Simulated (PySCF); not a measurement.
# TiI4: NMR shieldings, spin-spin couplings, relativistic core levels

Wanted: NMR shieldings, spin-spin couplings, relativistic core levels for TiI4 (`[I][Ti]([I])([I])[I]`).

Programs: PySCF 2.14.0, with routines of our own; each step states its level. All values are computed. Atoms count from 0.

## (1) The system as given

5 atoms, charge 0, multiplicity 1; geometry from: GFN2-xTB.

## (2) Relaxing the molecule at PBE0-D3(BJ)/def2-SVP

What the job is given:

```
{"job": {"xc": "PBE0", "basis": "def2-SVP", "d3": "d3bj", "grid": 1, "maxiter": 30, "shake": 0.01, "kind": "geom"}, "charge": 0, "multiplicity": 1}
I      0.438360    -2.039080    -1.660100
Ti    -0.004270    -0.005030    -0.006070
I     -0.805840     2.118150    -1.378290
I      2.275010     0.566730     1.275240
I     -1.869700    -0.674750     1.731330
```

Launch:

```console
OMP_NUM_THREADS=2 python heavy_run.py task.json out
```

One launch serves the whole session: the jobs run in the order shown.

What it wrote:

```text
step   0  E = -2040.24265701  max force = 0.024622
step   1  E = -2040.25617428  max force = 0.006420
step   2  E = -2040.25640501  max force = 0.007232
step   3  E = -2040.25714373  max force = 0.001136
step   4  E = -2040.25718100  max force = 0.000842
step   5  E = -2040.25719927  max force = 0.000378
step   6  E = -2040.25720084  max force = 0.000211
optimisation converged
```

Wall time 79 s (2 threads of Arm Neoverse V2, shared host); peak memory 0.67 GiB.

Along the way:

```
step  energy from step 0 (eV)  largest force component (eV/Å)
   0                   0.0000                          1.2661
   1                  -0.3678                          0.3301
   2                  -0.3741                          0.3719
   3                  -0.3942                          0.0584
   4                  -0.3952                          0.0433
   5                  -0.3957                          0.0194
   6                  -0.3958                          0.0109
```

Distances of close pairs at the start and the end, largest changes first:

```
  bond  before (Å)  after (Å)  change (Å)
Ti1–I3       2.677      2.525      -0.152
I0–Ti1       2.659      2.522      -0.137
Ti1–I2       2.652      2.523      -0.129
Ti1–I4       2.636      2.523      -0.113
```

The next job starts from the end point, and lists it.

```
                         at the end point                value
  point group (found at 0.08 Å tolerance)                   Td
rotational constants (GHz, main isotopes)  0.236, 0.234, 0.234
                        dipole moment (D)                 0.01
```

## (3) NMR shieldings: PBE/pcJ-1 I:dyall-v2z Ti:dyall-v2z, spin–orbit

What the job is given:

```
{"job": {"kind": "hnmr", "xc": "PBE", "basis": {"default": "pcJ-1", "I": "dyall-v2z", "Ti": "dyall-v2z"}, "rel": "so"}, "charge": 0, "multiplicity": 1}
I      0.422423    -1.935630    -1.572384
Ti     0.009487    -0.006725    -0.000657
I     -0.685400     2.014512    -1.340759
I      2.128433     0.507222     1.272409
I     -1.841361    -0.613342     1.603340
```

Method: PBE/pcJ-1 I:dyall-v2z Ti:dyall-v2z GIAO NMR shielding, X2C with spin-orbit coupling, screened-nuclear two-electron part, Gaussian nuclei, gas phase.

What it wrote:

```text
spin-free SCF
coarse grid: 39560 points
cycle   1  E = -29314.9177423743  dE = -5.683e-01  |g| = 5.256e-01  |ddm| = 3.463e+00
cycle   2  E = -29314.7631380040  dE =  1.546e-01  |g| = 7.945e-01  |ddm| = 1.304e+00
cycle   3  E = -29312.9478157742  dE =  1.815e+00  |g| = 3.697e+00  |ddm| = 2.083e+00
cycle   4  E = -29314.6336184617  dE = -1.686e+00  |g| = 1.284e+00  |ddm| = 7.958e-01
cycle   5  E = -29314.9371305439  dE = -3.035e-01  |g| = 1.137e-01  |ddm| = 6.372e-01
cycle   6  E = -29314.9379534092  dE = -8.229e-04  |g| = 8.598e-02  |ddm| = 6.291e-02
cycle   7  E = -29314.9395952948  dE = -1.642e-03  |g| = 5.477e-03  |ddm| = 5.719e-02
cycle   8  E = -29314.9395995944  dE = -4.300e-06  |g| = 3.326e-03  |ddm| = 9.652e-03
cycle   9  E = -29314.9396035330  dE = -3.939e-06  |g| = 1.554e-04  |ddm| = 5.018e-03
final grid: 69432 points
cycle  10  E = -29314.9433976260  dE = -2.815e-05  |g| = 1.224e-02  |ddm| = 3.532e-03
cycle  11  E = -29314.9433966595  dE =  9.665e-07  |g| = 2.124e-03  |ddm| = 1.902e-03
cycle  12  E = -29314.9433339874  dE =  6.267e-05  |g| = 1.724e-02  |ddm| = 1.185e-02
cycle  13  E = -29314.9433972044  dE = -6.322e-05  |g| = 1.198e-03  |ddm| = 1.056e-02
cycle  14  E = -29314.9433976634  dE = -4.590e-07  |g| = 1.019e-04  |ddm| = 1.637e-03
cycle  15  E = -29314.9433976649  dE = -1.572e-09  |g| = 1.067e-05  |ddm| = 9.248e-05
converged SCF energy = -29314.9433976649
two-component SCF
cycle   1  E = -29311.2054257929  dE = -2.931e+04  |FDS-SDF| = 2.439e+02
cycle   2  E = -29319.8964477130  dE = -8.691e+00  |FDS-SDF| = 1.663e-01
cycle   3  E = -29319.8805404926  dE =  1.591e-02  |FDS-SDF| = 2.691e-01
cycle   4  E = -29319.7989763867  dE =  8.156e-02  |FDS-SDF| = 7.201e-01
cycle   5  E = -29319.8931571655  dE = -9.418e-02  |FDS-SDF| = 1.300e-01
cycle   6  E = -29319.8966619897  dE = -3.505e-03  |FDS-SDF| = 1.888e-02
cycle   7  E = -29319.8967262891  dE = -6.430e-05  |FDS-SDF| = 3.105e-03
cycle   8  E = -29319.8967284522  dE = -2.163e-06  |FDS-SDF| = 2.297e-04
cycle   9  E = -29319.8967284562  dE = -3.995e-09  |FDS-SDF| = 1.829e-04
cycle  10  E = -29319.8967284671  dE = -1.090e-08  |FDS-SDF| = 2.167e-05
converged, E = -29319.8967284671

Field gradients (au) and densities at the nuclei (bohr^-3)
atom        Vxx        Vyy        Vzz        centre      nuclear mean
  0 I     -0.9859    -0.9946     1.9806     246307.420     238487.386
  1 Ti     0.0039     0.0081    -0.0120       7972.952       7971.126
  2 I     -0.9858    -0.9946     1.9804     246307.422     238487.388
  3 I     -0.9764    -0.9912     1.9677     246307.413     238487.379
  4 I     -0.9805    -0.9894     1.9700     246307.414     238487.380
without picture change
  0 I                            2.1313                    538528.357
  2 I                            2.1310                    538528.361
  3 I                            2.1174                    538528.342
  4 I                            2.1198                    538528.345

Core orbital energies (eV)
atom   shell        mean    spread
  0 I  1s       -32915.325   0.000
  0 I  2s        -5085.416   0.000
  0 I  3s        -1026.267   0.000
  0 I  4s         -179.870   0.000
  0 I  5s          -17.600   0.000
  0 I  2p1/2     -4770.413   0.000
  0 I  2p3/2     -4473.456   0.007
  0 I  3p1/2      -896.344   0.000
  0 I  3p3/2      -840.272   0.018
  0 I  4p1/2      -134.552   0.000
  0 I  4p3/2      -123.618   0.069
  0 I  3d3/2      -611.624   0.016
  0 I  3d5/2      -599.989   0.021
  0 I  4d3/2       -50.863   0.091
  0 I  4d5/2       -49.155   0.122
  1 Ti 1s        -4865.846   0.000
  1 Ti 2s         -537.206   0.000
  1 Ti 3s          -63.000   0.000
  1 Ti 2p1/2      -448.339   0.000
  1 Ti 2p3/2      -442.672   0.001
  1 Ti 3p1/2       -39.722   0.000
  1 Ti 3p3/2       -39.077   0.001
  2 I  1s       -32915.324   0.000
  2 I  2s        -5085.415   0.000
  2 I  3s        -1026.266   0.000
  2 I  4s         -179.868   0.000
  2 I  5s          -17.598   0.000
  2 I  2p1/2     -4770.413   0.000
  2 I  2p3/2     -4473.455   0.007
  2 I  3p1/2      -896.343   0.000
  2 I  3p3/2      -840.271   0.018
  2 I  4p1/2      -134.550   0.000
  2 I  4p3/2      -123.617   0.069
  2 I  3d3/2      -611.623   0.016
  2 I  3d5/2      -599.988   0.021
  2 I  4d3/2       -50.861   0.091
  2 I  4d5/2       -49.154   0.123
  3 I  1s       -32915.320   0.000
  3 I  2s        -5085.410   0.000
  3 I  3s        -1026.261   0.000
  3 I  4s         -179.864   0.000
  3 I  5s          -17.591   0.000
  3 I  2p1/2     -4770.408   0.000
  3 I  2p3/2     -4473.451   0.007
  3 I  3p1/2      -896.338   0.000
  3 I  3p3/2      -840.266   0.018
  3 I  4p1/2      -134.546   0.000
  3 I  4p3/2      -123.612   0.069
  3 I  3d3/2      -611.619   0.015
  3 I  3d5/2      -599.984   0.021
  3 I  4d3/2       -50.857   0.090
  3 I  4d5/2       -49.149   0.122
  4 I  1s       -32915.323   0.000
  4 I  2s        -5085.414   0.000
  4 I  3s        -1026.265   0.000
  4 I  4s         -179.868   0.000
  4 I  5s          -17.597   0.000
  4 I  2p1/2     -4770.411   0.000
  4 I  2p3/2     -4473.454   0.007
  4 I  3p1/2      -896.342   0.000
  4 I  3p3/2      -840.270   0.018
  4 I  4p1/2      -134.550   0.000
  4 I  4p3/2      -123.616   0.069
  4 I  3d3/2      -611.622   0.015
  4 I  3d5/2      -599.987   0.021
  4 I  4d3/2       -50.861   0.090
  4 I  4d5/2       -49.153   0.122

Shielding tensors (ppm)
atom      isotropic    diamagn.    paramagn.     s11        s22        s33       span
  0 I      2999.44     5089.62    -2090.18    1677.61    1683.52    5637.18    3959.56
  1 Ti    -1911.51     1583.62    -3495.13   -1917.28   -1913.30   -1903.94      13.34
  2 I      2999.52     5089.62    -2090.11    1677.88    1684.14    5636.53    3958.65
  3 I      3009.87     5089.61    -2079.74    1684.83    1689.62    5655.16    3970.33
  4 I      3005.11     5089.62    -2084.51    1681.78    1685.02    5648.52    3966.74
```

Wall time 6 min (2 threads of Arm Neoverse V2, shared host); peak memory 3 GiB.

Key values:

```
                       quantity       value
energy from spin-orbit coupling  -4.9533 Eh
```

## (4) Spin-spin couplings: PBE/pcJ-1 I:dyall-v2z Ti:dyall-v2z, spin–orbit

What the job is given:

```
{"job": {"kind": "hj", "xc": "PBE", "basis": {"default": "pcJ-1", "I": "dyall-v2z", "Ti": "dyall-v2z"}, "rel": "so", "atoms": [0]}, "charge": 0, "multiplicity": 1}
I      0.422423    -1.935630    -1.572384
Ti     0.009487    -0.006725    -0.000657
I     -0.685400     2.014512    -1.340759
I      2.128433     0.507222     1.272409
I     -1.841361    -0.613342     1.603340
```

Method: PBE/pcJ-1 I:dyall-v2z Ti:dyall-v2z indirect spin-spin coupling, X2C with spin-orbit coupling, screened-nuclear two-electron part, Gaussian nuclei, gas phase.

What it wrote:

```text
spin-free SCF
coarse grid: 39560 points
cycle   1  E = -29314.9177423743  dE = -5.683e-01  |g| = 5.256e-01  |ddm| = 3.463e+00
cycle   2  E = -29314.7631380040  dE =  1.546e-01  |g| = 7.945e-01  |ddm| = 1.304e+00
cycle   3  E = -29312.9478157742  dE =  1.815e+00  |g| = 3.697e+00  |ddm| = 2.083e+00
cycle   4  E = -29314.6336184617  dE = -1.686e+00  |g| = 1.284e+00  |ddm| = 7.958e-01
cycle   5  E = -29314.9371305439  dE = -3.035e-01  |g| = 1.137e-01  |ddm| = 6.372e-01
cycle   6  E = -29314.9379534092  dE = -8.229e-04  |g| = 8.598e-02  |ddm| = 6.291e-02
cycle   7  E = -29314.9395952948  dE = -1.642e-03  |g| = 5.477e-03  |ddm| = 5.719e-02
cycle   8  E = -29314.9395995944  dE = -4.300e-06  |g| = 3.326e-03  |ddm| = 9.652e-03
cycle   9  E = -29314.9396035330  dE = -3.939e-06  |g| = 1.554e-04  |ddm| = 5.018e-03
final grid: 69432 points
cycle  10  E = -29314.9433976260  dE = -2.815e-05  |g| = 1.224e-02  |ddm| = 3.532e-03
cycle  11  E = -29314.9433966595  dE =  9.665e-07  |g| = 2.124e-03  |ddm| = 1.902e-03
cycle  12  E = -29314.9433339874  dE =  6.267e-05  |g| = 1.724e-02  |ddm| = 1.185e-02
cycle  13  E = -29314.9433972044  dE = -6.322e-05  |g| = 1.198e-03  |ddm| = 1.056e-02
cycle  14  E = -29314.9433976634  dE = -4.590e-07  |g| = 1.019e-04  |ddm| = 1.637e-03
cycle  15  E = -29314.9433976649  dE = -1.572e-09  |g| = 1.067e-05  |ddm| = 9.248e-05
converged SCF energy = -29314.9433976649
two-component SCF
cycle   1  E = -29311.2054257929  dE = -2.931e+04  |FDS-SDF| = 2.439e+02
cycle   2  E = -29319.8964477130  dE = -8.691e+00  |FDS-SDF| = 1.663e-01
cycle   3  E = -29319.8805404926  dE =  1.591e-02  |FDS-SDF| = 2.691e-01
cycle   4  E = -29319.7989763867  dE =  8.156e-02  |FDS-SDF| = 7.201e-01
cycle   5  E = -29319.8931571655  dE = -9.418e-02  |FDS-SDF| = 1.300e-01
cycle   6  E = -29319.8966619897  dE = -3.505e-03  |FDS-SDF| = 1.888e-02
cycle   7  E = -29319.8967262891  dE = -6.430e-05  |FDS-SDF| = 3.105e-03
cycle   8  E = -29319.8967284522  dE = -2.163e-06  |FDS-SDF| = 2.297e-04
cycle   9  E = -29319.8967284562  dE = -3.995e-09  |FDS-SDF| = 1.829e-04
cycle  10  E = -29319.8967284671  dE = -1.090e-08  |FDS-SDF| = 2.167e-05
converged, E = -29319.8967284671

Indirect spin-spin couplings
  i        j     bonds      J/Hz   K/1e19 T2/J   anisotropy/Hz
  0 127I    1  47Ti   1       54.62     -399.70      -267.9
  0 127I    2 127I    2       69.13      141.79        59.7
  0 127I    3 127I    2       67.30      138.04        55.4
  0 127I    4 127I    2       67.78      139.04        55.8
```

It took 4.1 min on 2 threads of Arm Neoverse V2, shared host; peak memory 2.7 GiB.

From this job:

```
                       quantity       value
energy from spin-orbit coupling  -4.9533 Eh
```

## (5) Relativistic core levels: PBE/pcJ-1 I:dyall-v2z Ti:dyall-v2z, spin–orbit

What the job is given:

```
{"job": {"kind": "hxps", "xc": "PBE", "basis": {"default": "pcJ-1", "I": "dyall-v2z", "Ti": "dyall-v2z"}, "rel": "so", "holes": [[0, "3d"], [0, "4d"]]}, "charge": 0, "multiplicity": 1}
I      0.422423    -1.935630    -1.572384
Ti     0.009487    -0.006725    -0.000657
I     -0.685400     2.014512    -1.340759
I      2.128433     0.507222     1.272409
I     -1.841361    -0.613342     1.603340
```

With the program's defaults for keys left out, this is: PBE/pcJ-1 I:dyall-v2z Ti:dyall-v2z core ionisation, delta-SCF with one localised hole, X2C with spin-orbit coupling, screened-nuclear two-electron part, Gaussian nuclei, gas phase.

What it wrote:

```text
spin-free SCF
coarse grid: 39560 points
cycle   1  E = -29314.9177423743  dE = -5.683e-01  |g| = 5.256e-01  |ddm| = 3.463e+00
cycle   2  E = -29314.7631380040  dE =  1.546e-01  |g| = 7.945e-01  |ddm| = 1.304e+00
cycle   3  E = -29312.9478157742  dE =  1.815e+00  |g| = 3.697e+00  |ddm| = 2.083e+00
cycle   4  E = -29314.6336184617  dE = -1.686e+00  |g| = 1.284e+00  |ddm| = 7.958e-01
cycle   5  E = -29314.9371305439  dE = -3.035e-01  |g| = 1.137e-01  |ddm| = 6.372e-01
cycle   6  E = -29314.9379534092  dE = -8.229e-04  |g| = 8.598e-02  |ddm| = 6.291e-02
cycle   7  E = -29314.9395952948  dE = -1.642e-03  |g| = 5.477e-03  |ddm| = 5.719e-02
cycle   8  E = -29314.9395995944  dE = -4.300e-06  |g| = 3.326e-03  |ddm| = 9.652e-03
cycle   9  E = -29314.9396035330  dE = -3.939e-06  |g| = 1.554e-04  |ddm| = 5.018e-03
final grid: 69432 points
cycle  10  E = -29314.9433976260  dE = -2.815e-05  |g| = 1.224e-02  |ddm| = 3.532e-03
cycle  11  E = -29314.9433966595  dE =  9.665e-07  |g| = 2.124e-03  |ddm| = 1.902e-03
cycle  12  E = -29314.9433339874  dE =  6.267e-05  |g| = 1.724e-02  |ddm| = 1.185e-02
cycle  13  E = -29314.9433972044  dE = -6.322e-05  |g| = 1.198e-03  |ddm| = 1.056e-02
cycle  14  E = -29314.9433976634  dE = -4.590e-07  |g| = 1.019e-04  |ddm| = 1.637e-03
cycle  15  E = -29314.9433976649  dE = -1.572e-09  |g| = 1.067e-05  |ddm| = 9.248e-05
converged SCF energy = -29314.9433976649
two-component SCF
cycle   1  E = -29311.2054257929  dE = -2.931e+04  |FDS-SDF| = 2.439e+02
cycle   2  E = -29319.8964477130  dE = -8.691e+00  |FDS-SDF| = 1.663e-01
cycle   3  E = -29319.8805404926  dE =  1.591e-02  |FDS-SDF| = 2.691e-01
cycle   4  E = -29319.7989763867  dE =  8.156e-02  |FDS-SDF| = 7.201e-01
cycle   5  E = -29319.8931571655  dE = -9.418e-02  |FDS-SDF| = 1.300e-01
cycle   6  E = -29319.8966619897  dE = -3.505e-03  |FDS-SDF| = 1.888e-02
cycle   7  E = -29319.8967262891  dE = -6.430e-05  |FDS-SDF| = 3.105e-03
cycle   8  E = -29319.8967284522  dE = -2.163e-06  |FDS-SDF| = 2.297e-04
cycle   9  E = -29319.8967284562  dE = -3.995e-09  |FDS-SDF| = 1.829e-04
cycle  10  E = -29319.8967284671  dE = -1.090e-08  |FDS-SDF| = 2.167e-05
converged, E = -29319.8967284671

Field gradients (au) and densities at the nuclei (bohr^-3)
atom        Vxx        Vyy        Vzz        centre      nuclear mean
  0 I     -0.9859    -0.9946     1.9806     246307.420     238487.386
  1 Ti     0.0039     0.0081    -0.0120       7972.952       7971.126
  2 I     -0.9858    -0.9946     1.9804     246307.422     238487.388
  3 I     -0.9764    -0.9912     1.9677     246307.413     238487.379
  4 I     -0.9805    -0.9894     1.9700     246307.414     238487.380
without picture change
  0 I                            2.1313                    538528.357
  2 I                            2.1310                    538528.361
  3 I                            2.1174                    538528.342
  4 I                            2.1198                    538528.345

Core orbital energies (eV)
atom   shell        mean    spread
  0 I  1s       -32915.325   0.000
  0 I  2s        -5085.416   0.000
  0 I  3s        -1026.267   0.000
  0 I  4s         -179.870   0.000
  0 I  5s          -17.600   0.000
  0 I  2p1/2     -4770.413   0.000
  0 I  2p3/2     -4473.456   0.007
  0 I  3p1/2      -896.344   0.000
  0 I  3p3/2      -840.272   0.018
  0 I  4p1/2      -134.552   0.000
  0 I  4p3/2      -123.618   0.069
  0 I  3d3/2      -611.624   0.016
  0 I  3d5/2      -599.989   0.021
  0 I  4d3/2       -50.863   0.091
  0 I  4d5/2       -49.155   0.122
  1 Ti 1s        -4865.846   0.000
  1 Ti 2s         -537.206   0.000
  1 Ti 3s          -63.000   0.000
  1 Ti 2p1/2      -448.339   0.000
  1 Ti 2p3/2      -442.672   0.001
  1 Ti 3p1/2       -39.722   0.000
  1 Ti 3p3/2       -39.077   0.001
  2 I  1s       -32915.324   0.000
  2 I  2s        -5085.415   0.000
  2 I  3s        -1026.266   0.000
  2 I  4s         -179.868   0.000
  2 I  5s          -17.598   0.000
  2 I  2p1/2     -4770.413   0.000
  2 I  2p3/2     -4473.455   0.007
  2 I  3p1/2      -896.343   0.000
  2 I  3p3/2      -840.271   0.018
  2 I  4p1/2      -134.550   0.000
  2 I  4p3/2      -123.617   0.069
  2 I  3d3/2      -611.623   0.016
  2 I  3d5/2      -599.988   0.021
  2 I  4d3/2       -50.861   0.091
  2 I  4d5/2       -49.154   0.123
  3 I  1s       -32915.320   0.000
  3 I  2s        -5085.410   0.000
  3 I  3s        -1026.261   0.000
  3 I  4s         -179.864   0.000
  3 I  5s          -17.591   0.000
  3 I  2p1/2     -4770.408   0.000
  3 I  2p3/2     -4473.451   0.007
  3 I  3p1/2      -896.338   0.000
  3 I  3p3/2      -840.266   0.018
  3 I  4p1/2      -134.546   0.000
  3 I  4p3/2      -123.612   0.069
  3 I  3d3/2      -611.619   0.015
  3 I  3d5/2      -599.984   0.021
  3 I  4d3/2       -50.857   0.090
  3 I  4d5/2       -49.149   0.122
  4 I  1s       -32915.323   0.000
  4 I  2s        -5085.414   0.000
  4 I  3s        -1026.265   0.000
  4 I  4s         -179.868   0.000
  4 I  5s          -17.597   0.000
  4 I  2p1/2     -4770.411   0.000
  4 I  2p3/2     -4473.454   0.007
  4 I  3p1/2      -896.342   0.000
  4 I  3p3/2      -840.270   0.018
  4 I  4p1/2      -134.550   0.000
  4 I  4p3/2      -123.616   0.069
  4 I  3d3/2      -611.622   0.015
  4 I  3d5/2      -599.987   0.021
  4 I  4d3/2       -50.861   0.090
  4 I  4d5/2       -49.153   0.122

hole in 3d5/2 of atom 0
cycle   1  E = -29296.3077202402  dE = -2.930e+04  |FDS-SDF| = 4.832e+00
cycle   2  E = -29294.3203000131  dE =  1.987e+00  |FDS-SDF| = 5.301e+00
cycle   3  E = -29294.6572241157  dE = -3.369e-01  |FDS-SDF| = 2.716e+00
cycle   4  E = -29294.5522928618  dE =  1.049e-01  |FDS-SDF| = 4.058e+00
cycle   5  E = -29294.8176920605  dE = -2.654e-01  |FDS-SDF| = 3.834e+00
cycle   6  E = -29295.3084939306  dE = -4.908e-01  |FDS-SDF| = 3.320e+00
cycle   7  E = -29295.8628647238  dE = -5.544e-01  |FDS-SDF| = 2.693e+00
cycle   8  E = -29296.1465148321  dE = -2.837e-01  |FDS-SDF| = 2.303e+00
cycle   9  E = -29297.0160507727  dE = -8.695e-01  |FDS-SDF| = 3.595e-01
cycle  10  E = -29297.0259912753  dE = -9.941e-03  |FDS-SDF| = 2.650e-01
cycle  11  E = -29297.0393864769  dE = -1.340e-02  |FDS-SDF| = 1.001e-01
cycle  12  E = -29297.0377767357  dE =  1.610e-03  |FDS-SDF| = 1.421e-01
cycle  13  E = -29297.0424795044  dE = -4.703e-03  |FDS-SDF| = 1.665e-02
cycle  14  E = -29297.0425322608  dE = -5.276e-05  |FDS-SDF| = 7.194e-03
cycle  15  E = -29297.0425433788  dE = -1.112e-05  |FDS-SDF| = 6.109e-04
cycle  16  E = -29297.0425434349  dE = -5.614e-08  |FDS-SDF| = 4.702e-04
cycle  17  E = -29297.0425434871  dE = -5.215e-08  |FDS-SDF| = 7.661e-05
converged, E = -29297.0425434871
hole in 4d5/2 of atom 0
cycle   1  E = -29317.6112154916  dE = -2.932e+04  |FDS-SDF| = 1.291e+00
cycle   2  E = -29315.8044460163  dE =  1.807e+00  |FDS-SDF| = 3.512e+00
cycle   3  E = -29316.7867275259  dE = -9.823e-01  |FDS-SDF| = 1.945e+00
cycle   4  E = -29315.5383783455  dE =  1.248e+00  |FDS-SDF| = 3.887e+00
cycle   5  E = -29316.7398278208  dE = -1.201e+00  |FDS-SDF| = 2.630e+00
cycle   6  E = -29317.2437093941  dE = -5.039e-01  |FDS-SDF| = 1.903e+00
cycle   7  E = -29317.2733411809  dE = -2.963e-02  |FDS-SDF| = 1.831e+00
cycle   8  E = -29317.4549083689  dE = -1.816e-01  |FDS-SDF| = 1.499e+00
cycle   9  E = -29317.8485022967  dE = -3.936e-01  |FDS-SDF| = 1.529e-01
cycle  10  E = -29317.8523830814  dE = -3.881e-03  |FDS-SDF| = 6.085e-02
cycle  11  E = -29317.8528856751  dE = -5.026e-04  |FDS-SDF| = 3.233e-02
cycle  12  E = -29317.8532133284  dE = -3.277e-04  |FDS-SDF| = 1.411e-02
cycle  13  E = -29317.8532606119  dE = -4.728e-05  |FDS-SDF| = 4.685e-03
cycle  14  E = -29317.8532648740  dE = -4.262e-06  |FDS-SDF| = 1.314e-03
cycle  15  E = -29317.8532652803  dE = -4.064e-07  |FDS-SDF| = 1.749e-04
cycle  16  E = -29317.8532652836  dE = -3.289e-09  |FDS-SDF| = 7.179e-05
converged, E = -29317.8532652836

Core binding energies (eV)
atom   line    delta-SCF   -orbital   splitting
  0 I  3d5/2     621.895     599.99    11.635
  0 I  4d5/2      55.614      49.16     1.708
```

Run time: 5.9 min. Hardware: 2 threads of Arm Neoverse V2, shared host; peak memory 3.2 GiB.

Key values:

```
                       quantity       value
energy from spin-orbit coupling  -4.9533 Eh
```

## (6) Results

| quantity | value |
| --- | --- |
| rotational constants (main isotopes) | 0.24, 0.23, 0.23 GHz |
| energy from spin-orbit coupling (step 3, PBE/pcJ-1 I:dyall-v2z Ti:dyall-v2z, spin–orbit) | -4.9533 Eh |
| shieldings (step 3, PBE/pcJ-1 I:dyall-v2z Ti:dyall-v2z, spin–orbit) | I0 2999.4, Ti1 -1911.5, I2 2999.5, I3 3009.9, I4 3005.1 ppm |
| energy from spin-orbit coupling (step 4, PBE/pcJ-1 I:dyall-v2z Ti:dyall-v2z, spin–orbit) | -4.9533 Eh |
| largest reduced coupling (step 4, PBE/pcJ-1 I:dyall-v2z Ti:dyall-v2z, spin–orbit) | I0–Ti1: J = 54.6 Hz, K = -400·10¹⁹ T²/J |
| I0 3d5/2 binding energy (step 5, PBE/pcJ-1 I:dyall-v2z Ti:dyall-v2z, spin–orbit) | 621.9 eV, 3d3/2 633.5 eV |
| I0 4d5/2 binding energy (step 5, PBE/pcJ-1 I:dyall-v2z Ti:dyall-v2z, spin–orbit) | 55.6 eV, 4d3/2 57.3 eV |
| energy from spin-orbit coupling (step 5, PBE/pcJ-1 I:dyall-v2z Ti:dyall-v2z, spin–orbit) | -4.9533 Eh |

What this shows: Relaxing lowered the energy by 0.396 eV in 6 steps; the close pair that moved most is Ti1–I3, from 2.677 to 2.525 Å.
